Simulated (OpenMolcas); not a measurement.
# Er³⁺ among point charges: CASSCF levels and susceptibility

Aim: the splitting of the states of Er³⁺ in the field of 6 point charges, its lowest levels with spin-orbit coupling and its magnetic susceptibility.

Method: state-averaged CASSCF, spin-orbit coupling by RASSI with atomic mean-field integrals. Code: OpenMolcas 26.06.

## (1) What is computed

- Species: Er³⁺ (erbium, Z = 68, 65 electrons)
- Basis: ANO-RCC-VDZP [7s6p4d2f1g], 68 functions
- Scalar Hamiltonian: DKH2, point nucleus
- Inactive shells: 1s 2s 2p 3s 3p 3d 4s 4p 4d 5s 5p
- Active space: 11 electrons in 7 orbitals (4f)
- Some configurations of this space: 4f¹¹
- Orbitals: optimised for the highest spin of each parity, averaged over all roots

Outer shells as boxes (Hund's rule):

4f11
```
4f [↑↓][↑↓][↑↓][↑↓][↑ ][↑ ][↑ ]
```

The ion sits among 6 point charges of -1.5 e arranged as a tetragonal octahedron (D4h), 2.43 Å from the ion, with the axial distance 2.697 Å.

Each step is its own input file, run in one work folder so that later steps find the files of earlier ones. Labels, J, g values, rates, χT and fits are worked out afterwards by a script from the matrices that RASSI stores. The input lists half of the charges; inversion (Group=XYZ) makes the rest.

## (2) One- and two-electron integrals

File a.inp:

```
&GATEWAY
Coord
1

Er 0.0 0.0 0.0
Basis=ANO-RCC-VDZP
Group=XYZ
NoMove
AngMom=0.0 0.0 0.0
AMFI
XField
3 Angstrom 0
2.430000 0.000000 0.000000 -1.500000
0.000000 2.430000 0.000000 -1.500000
0.000000 0.000000 2.697300 -1.500000
&SEWARD
```

Run with:

```bash
$ OMP_NUM_THREADS=1 MOLCAS_MEM=2252 MOLCAS_PROJECT=a pymolcas a.inp > a.log
```

Output:

```text
Basis set label: ER.ANO-RCC...7S6P4D2F1G.

      Electronic valence basis set:
      ------------------
      Associated Effective Charge  68.000000 au
      Associated Actual Charge     68.000000 au
      Nuclear Model: Point charge

      Shell  nPrim  nBasis  Cartesian Spherical Contaminant
         s      25       7        X
         p      22       6        X
         d      15       4                 X
         f      11       2                 X
         g       4       1                 X
                  Relativistic Douglas-Kroll-Hess integrals:
                    - DKH order of Hamiltonian: 2
                    - DKH order of Properties : 0
                  Atomic mean-field integrals
```

## (3) Reference wave functions, quartets of odd parity, 35 roots

File a.inp:

```
&RASSCF
FileOrb=start.orb
Symmetry=2
Spin=4
nActEl=11 0 0
Inactive=15 12
Ras2=0 7
CIRoot=35 35 1
SDav=35
CIMx=300
Iter=120 100
PrWF=0.3
OrbListing=Nothing
MaxOrb=0
>>> COPY $Project.JobIph JOB001
```

start.orb holds the contracted functions of the basis, ordered by shell, or the orbitals of the step before.

Output, shortened:

```text
[...]
      Number of active orbitals                  7
[...]
      Spin quantum number                      1.5
[...]
      Active orbitals                            0   7
[...]
      Number of CSFs                            35
      Number of root(s) required                35
[...]
      Convergence after 10 iterations
[...]
      Natural orbitals and occupation numbers for root  1
      sym 2:   1.566096   1.564273   1.992700   1.007300   1.996481   1.435957   1.437192
      Natural orbitals and occupation numbers for root  2
      sym 2:   1.437192   1.566096   1.996481   1.007300   1.992700   1.435957   1.564273
      Natural orbitals and occupation numbers for root  3
      sym 2:   1.490162   1.790950   1.547913   1.522645   1.490162   1.610256   1.547913
::    RASSCF root number  1 Total energy: -13078.63333443
::    RASSCF root number  2 Total energy: -13078.63333443
::    RASSCF root number  3 Total energy: -13078.63325922
[...]
::    RASSCF root number 27 Total energy: -13078.50274541
::    RASSCF root number 28 Total energy: -13078.50194898
::    RASSCF root number 29 Total energy: -13078.50194898
::    RASSCF root number 30 Total energy: -13078.50194157
```

## (4) Reference wave functions, doublets of odd parity, 112 roots

File a.inp:

```
&RASSCF
FileOrb=start.orb
Symmetry=2
Spin=2
nActEl=11 0 0
Inactive=15 12
Ras2=0 7
CIRoot=112 112 1
SDav=112
CIMx=300
Iter=120 100
PrWF=0.3
OrbListing=Nothing
MaxOrb=0
CIOnly
>>> COPY $Project.JobIph JOB002
```

Output, shortened:

```text
[...]
      Number of active orbitals                  7
[...]
      Spin quantum number                      0.5
[...]
      Active orbitals                            0   7
[...]
      Number of CSFs                           112
      Number of root(s) required               112
[...]
      Natural orbitals and occupation numbers for root  1
      sym 2:   1.549994   1.543081   1.617411   1.559251   1.617411   1.562857   1.549994
      Natural orbitals and occupation numbers for root  2
      sym 2:   1.543097   1.566264   1.594029   1.545792   1.584630   1.614513   1.551674
      Natural orbitals and occupation numbers for root  3
      sym 2:   1.551674   1.566264   1.584630   1.614513   1.594029   1.543097   1.545792
::    RASSCF root number  1 Total energy: -13078.55174313
::    RASSCF root number  2 Total energy: -13078.55171637
::    RASSCF root number  3 Total energy: -13078.55171637
[...]
::    RASSCF root number 27 Total energy: -13078.51036312
::    RASSCF root number 28 Total energy: -13078.51024723
::    RASSCF root number 29 Total energy: -13078.50974226
::    RASSCF root number 30 Total energy: -13078.50974226
```

CIOnly: the orbitals of an earlier block are kept, and only the CI is solved.

## (5) State interaction with spin-orbit coupling

File a.inp:

```
&RASSI
NrOfJobIphs=2 30 66
1 2 3 4 5 6 7 8 9 10 11 12 13 14 15 16 17 18 19 20 21 22 23 24 25 26 27
28 29 30
1 2 3 4 5 6 7 8 9 10 11 12 13 14 15 16 17 18 19 20 21 22 23 24 25 26 27
28 29 30 31 32 33 34 35 36 37 38 39 40 41 42 43 44 45 46 47 48 49 50 51
52 53 54 55 56 57 58 59 60 61 62 63 64 65 66
IphNames
JOB001
JOB002
EJob
SpinOrbit
DIPRint=1.0
SOCoupling=1000.0
Subsets=2
Property=9
'ANGMOM' 1 'ANGMOM' 2 'ANGMOM' 3 'MLTPL  1' 1 'MLTPL  1' 2 'MLTPL  1' 3
'AMFI' 1 'AMFI' 2 'AMFI' 3
SOProperty=3
'ANGMOM' 1 'ANGMOM' 2 'ANGMOM' 3
```

Output:

```text
SPIN-FREE ENERGIES:
  (Shifted by EMIN (a.u.) =     -13078.6333344321)

 SF State       Relative EMIN(au)   Rel lowest level(eV)    D:o, cm**(-1)      L_eff

     1             0.0000000000        0.0000000000              0.0000         6.0
     2             0.0000000000        0.0000000000              0.0000         6.0
     3             0.0000752121        0.0020466267             16.5072         6.0
     4             0.0001651529        0.0044940406             36.2469         6.0
     5             0.0001694251        0.0046102908             37.1845         6.0
     6             0.0001694555        0.0046111189             37.1912         6.0
     7             0.0003515355        0.0095657671             77.1531         6.0
     8             0.0003515355        0.0095657671             77.1531         6.0
     9             0.0004749250        0.0129233678            104.2340         6.0
    10             0.0012263557        0.0333708375            269.1540         6.0
    11             0.0012666095        0.0344662004            277.9887         6.0
    12             0.0012666095        0.0344662004            277.9887         6.0
    13             0.0013011309        0.0354055754            285.5652         6.0
    31             0.0815913040        2.2202124870          17907.2214         5.0
    32             0.0816180618        2.2209406048          17913.0940         5.0
    33             0.0816180618        2.2209406048          17913.0940         5.0
    34             0.0816721608        2.2224127142          17924.9674         5.0
    35             0.0817267454        2.2238980349          17936.9473         5.0
    36             0.0818089092        2.2261338270          17954.9802         5.0
    37             0.0818089092        2.2261338270          17954.9802         5.0
    38             0.0819028495        2.2286900711          17975.5977         5.0
    39             0.0819089451        2.2288559427          17976.9355         5.0
    40             0.0819513642        2.2300102233          17986.2454         5.0
    41             0.0819513642        2.2300102233          17986.2454         5.0
    14             0.0824976700        2.2448759627          18106.1457         3.0
    15             0.0827552456        2.2518849511          18162.6770         3.0
    16             0.0827552456        2.2518849511          18162.6770         3.0
    17             0.0829741885        2.2578426907          18210.7294         3.0
    18             0.0830890651        2.2609686424          18235.9419         3.0
    19             0.0832024737        2.2640546497          18260.8323         0.0
    20             0.0841714312        2.2904213249          18473.4938         3.0
    21             0.0841714312        2.2904213249          18473.4938         3.0
    42             0.1080853379        2.9411518778          23721.9897         4.0
    43             0.1082182568        2.9447687848          23751.1620         4.0
    44             0.1082182568        2.9447687848          23751.1620         4.0
    45             0.1084730762        2.9517027738          23807.0884         4.0
    46             0.1086761910        2.9572298097          23851.6670         4.0
    47             0.1090305483        2.9668723633          23929.4394         4.0
    48             0.1090305483        2.9668723633          23929.4394         4.0
    49             0.1093884136        2.9766103741          24007.9818         4.0
Eigenvalues of complex Hamiltonian:
   -----------------------------------
  (Shifted by EMIN (a.u.) =     -13078.6333344321)

 SO State       Relative EMIN(au)   Rel lowest level(eV)    D:o, cm**(-1)     J-value

     1            -0.0370582146        0.0000000000              0.0000         4.2
     2            -0.0370582146        0.0000000000              0.0000         4.2
     3            -0.0369893755        0.0018732073             15.1084         5.4
     4            -0.0369893755        0.0018732073             15.1084         5.4
     5            -0.0369344495        0.0033678180             27.1633         2.3
     6            -0.0369344495        0.0033678180             27.1633         2.3
     7            -0.0368153282        0.0066092741             53.3074         6.2
     8            -0.0368153282        0.0066092741             53.3074         6.2
     9            -0.0365581159        0.0136083771            109.7590         6.7
    10            -0.0365581159        0.0136083771            109.7590         6.7
    11            -0.0363870709        0.0182627504            147.2990         7.2
    12            -0.0363870709        0.0182627504            147.2990         7.2
    13            -0.0357307270        0.0361227753            291.3498         7.3
    14            -0.0357307270        0.0361227753            291.3498         7.3
    15            -0.0357088759        0.0367173739            296.1456         7.4
    16            -0.0357088759        0.0367173739            296.1456         7.4
    17            -0.0066748455        0.8267735913           6668.3787         3.9
    18            -0.0066748455        0.8267735913           6668.3787         3.9
    19            -0.0066343585        0.8278752976           6677.2646         2.1
    20            -0.0066343585        0.8278752976           6677.2646         2.1
    21            -0.0065409829        0.8304161769           6697.7582         4.9
    22            -0.0065409829        0.8304161769           6697.7582         4.9
    23            -0.0063176853        0.8364924158           6746.7663         5.6
    24            -0.0063176853        0.8364924158           6746.7663         5.6
    25            -0.0061395854        0.8413387602           6785.8547         6.1
    26            -0.0061395854        0.8413387602           6785.8547         6.1
    27            -0.0056546551        0.8545343863           6892.2846         6.2
    28            -0.0056546551        0.8545343863           6892.2846         6.2
    29            -0.0056025995        0.8559508919           6903.7095         6.4
    30            -0.0056025995        0.8559508919           6903.7095         6.4
    31             0.0119768129        1.3343110725          10761.9446         1.9
    32             0.0119768129        1.3343110725          10761.9446         1.9
    33             0.0120094827        1.3352000630          10769.1148         3.5
    34             0.0120094827        1.3352000630          10769.1148         3.5
    35             0.0121794476        1.3398250439          10806.4178         4.4
    36             0.0121794476        1.3398250439          10806.4178         4.4
    37             0.0123618672        1.3447889324          10846.4542         5.0
    38             0.0123618672        1.3447889324          10846.4542         5.0
    39             0.0127058836        1.3541500959          10921.9571         5.2
    40             0.0127058836        1.3541500959          10921.9571         5.2
    41             0.0127679885        1.3558400555          10935.5875         5.4
Weights of the five most important spin-orbit-free states for each spin-orbit state.

 SO State  Total energy (au)           Spin-free states, spin, and weights
 -------------------------------------------------------------------------------------------------------
    1        -0.037058       1 1.5  0.3871    2 1.5  0.3871    5 1.5  0.0976    6 1.5  0.0942   53 0.5  0.0111
    2        -0.037058       1 1.5  0.3871    2 1.5  0.3871    5 1.5  0.0976    6 1.5  0.0942   53 0.5  0.0111
    3        -0.036989       3 1.5  0.3004    4 1.5  0.2944    1 1.5  0.1686    2 1.5  0.1686    6 1.5  0.0160
    4        -0.036989       3 1.5  0.3004    4 1.5  0.2944    1 1.5  0.1686    2 1.5  0.1686    6 1.5  0.0160
    5        -0.036934       6 1.5  0.4881    5 1.5  0.4878   51 0.5  0.0117   52 0.5  0.0117    9 1.5  0.0003
    6        -0.036934       6 1.5  0.4881    5 1.5  0.4878   51 0.5  0.0117   52 0.5  0.0117    9 1.5  0.0003
    7        -0.036815       3 1.5  0.2693    7 1.5  0.2082    8 1.5  0.2082    4 1.5  0.1468    2 1.5  0.0441
    8        -0.036815       3 1.5  0.2693    7 1.5  0.2082    8 1.5  0.2082    4 1.5  0.1468    2 1.5  0.0441
    9        -0.036558       7 1.5  0.2252    8 1.5  0.2252    9 1.5  0.1942    4 1.5  0.1400   10 1.5  0.1073
   10        -0.036558       7 1.5  0.2252    8 1.5  0.2252    9 1.5  0.1942    4 1.5  0.1400   10 1.5  0.1073
   11        -0.036387       9 1.5  0.3824    8 1.5  0.1658    7 1.5  0.1658   12 1.5  0.0750   11 1.5  0.0750
   12        -0.036387       9 1.5  0.3824    8 1.5  0.1658    7 1.5  0.1658   12 1.5  0.0750   11 1.5  0.0750
```

These steps: 22 s of run time, 1 thread of Arm Neoverse V2, shared host.

Spin-free states, with their symmetry labels:

| state | degeneracy | E (cm-1) | free-ion L (%) |
| --- | --- | --- | --- |
| 4E | 2 | 0 | I (100) |
| 4A1 | 1 | 17 | I (100) |
| 4A2 | 1 | 36 | I (100) |
| quartet | 2 | 37 | I (100) |
| 4E | 2 | 77 | I (100) |
| 4B2 | 1 | 104 | I (100) |
| 4B1 | 1 | 269 | I (100) |
| 4E | 2 | 278 | I (100) |
| 4A1 | 1 | 286 | I (100) |
| 2A2 | 1 | 17907 | H (100) |
| 2E | 2 | 17913 | H (100) |
| 2B2 | 1 | 17925 | H (100) |
| 2B1 | 1 | 17937 | H (100) |
| 2E | 2 | 17955 | H (100) |
| 2A1 | 1 | 17976 | H (100) |
| 2A2 | 1 | 17977 | H (100) |
| 2E | 2 | 17986 | H (100) |
| 4B1 | 1 | 18106 | F (100) |
| 4E | 2 | 18163 | F (100) |
| 4A2 | 1 | 18211 | F (100) |
| 4B2 | 1 | 18236 | F (100) |
| 4A1 | 1 | 18261 | S (100) |
| 4E | 2 | 18473 | F (100) |
| 2A1 | 1 | 23722 | G (100) |

With spin-orbit coupling:

```
E (cm-1)  Degeneracy  Label  2S+1     J  abs mJ (%)                g
     0.0           2   E3/2     4  7.50  13/2 (100)  0.36 0.36 15.51
    15.1           2   E3/2     4  7.50   11/2 (98)  0.29 0.29 12.94
    27.2           2   E1/2     4  7.50  15/2 (100)  0.00 0.00 17.96
    53.3           2   E1/2     4  7.50    9/2 (89)   3.80 3.80 9.36
   109.8           2   E1/2     4  7.50    7/2 (85)   3.43 3.43 6.23
   147.3           2   E3/2     4  7.50    5/2 (67)   2.71 8.63 8.63
   291.3           2   E3/2     4  7.50    3/2 (66)   0.49 8.70 8.70
   296.1           2   E1/2     4  7.50    1/2 (86)   0.47 9.21 9.21
    6668           2   E3/2     4  6.50   11/2 (99)  0.21 0.21 12.08
    6677           2   E3/2     4  6.50  13/2 (100)  0.18 0.18 14.34
    6698           2   E1/2     4  6.50    9/2 (96)   1.61 1.61 9.48
    6747           2   E1/2     4  6.50    7/2 (92)   1.39 1.39 6.80
    6786           2   E3/2     4  6.50    5/2 (72)   3.07 6.60 6.60
    6892           2   E3/2     4  6.50    3/2 (72)   0.92 6.60 6.60
    6904           2   E1/2     4  6.50    1/2 (91)   0.65 7.51 7.51
   10762           2   E3/2     4  5.50  11/2 (100)  0.01 0.01 10.74
   10769           2   E1/2     4  5.50    9/2 (98)   0.57 0.57 8.70
   10806           2   E1/2     4  5.50    7/2 (96)   0.45 0.45 6.50
   10846           2   E3/2     4  5.50    5/2 (78)   3.15 4.61 4.61
   10922           2   E3/2     4  5.50    3/2 (78)   1.21 4.59 4.59
   10936           2   E1/2     4  5.50    1/2 (95)   0.74 5.74 5.74
   13521           2   E1/2     4  4.50    7/2 (97)   0.25 0.25 5.32
   13538           2   E1/2     4  4.50   9/2 (100)   0.13 0.13 7.08
   13544           2   E3/2     4  4.50    5/2 (77)   2.50 3.07 3.07
```

The table of states holds 24 of 72 computed; the rest, higher up, is left out. Principal g values are given for doublets only; a zero marks a field direction without first-order Zeeman splitting.

Powder χT (cm³ K/mol): 8.13 at 2 K, 8.98 at 5 K, 9.88 at 10 K, 10.61 at 20 K, 11.10 at 50 K, 11.27 at 100 K, 11.33 at 150 K, 11.37 at 200 K, 11.39 at 250 K, 11.40 at 300 K.

Stevens parameters of the J = 15/2 multiplet, 296 cm⁻¹ wide (cm⁻¹): B20 = -1.536e+00, B40 = 4.471e-03, B44 = 2.928e-02, B60 = -2.463e-06, B64 = -1.058e-04.

Orbitals of the lowest block (energies include the constant potential of the surroundings):

| shell | space | energy (hartree) | mean occupation | ⟨r²⟩ (bohr²) |
| --- | --- | --- | --- | --- |
| 1s | inactive | -2119.2454 | 2.000 | 0.000535 |
| 2s | inactive | -360.3788 | 2.000 | 0.00875 |
| 2p | inactive | -319.4273 | 6.000 | 0.00712 |
| 3s | inactive | -82.2847 | 2.000 | 0.0577 |
| 3p | inactive | -69.5010 | 6.000 | 0.0580 |
| 3d | inactive | -53.0352 | 10.000 | 0.0487 |
| 4s | inactive | -16.7113 | 2.000 | 0.292 |
| 4p | inactive | -12.3894 | 6.000 | 0.329 |
| 4d | inactive | -6.3867 | 10.000 | 0.396 |
| 4f | RAS2 |  | 11.000 | 0.735 |
| 5s | inactive | -1.5579 | 2.000 | 1.78 |
| 5p | inactive | -0.4039 | 6.000 | 2.37 |

## (6) Summary of results

| quantity | value |
| --- | --- |
| method | CASSCF |
| spin-free ground state | 4E, 2-fold in its orbital part |
| first state of the same spin within the active space | 4A1 at 16.5 cm⁻¹ |
| lowest level | 2-fold E3/2, g = 0.36, 0.36, 15.51 |
| next level | 15.1 cm⁻¹ |
| χT at 300 K | 11.40 cm³ K/mol |
| effective moment at 300 K | 9.55 μB |

The spin-free ground state (4E) comes to 100 % from free-ion I terms and keeps the highest spin of the shell. The doublets rest on orbitals optimised for another spin in at least one step, which raises them against the optimised states. Not all states of the active space went into the spin-orbit step. High states of lower spin are left out of the spin-orbit mixing, and CASSCF puts spin-flip levels too high. Point charges carry no covalency, so the field is a model and not that of real ligands.
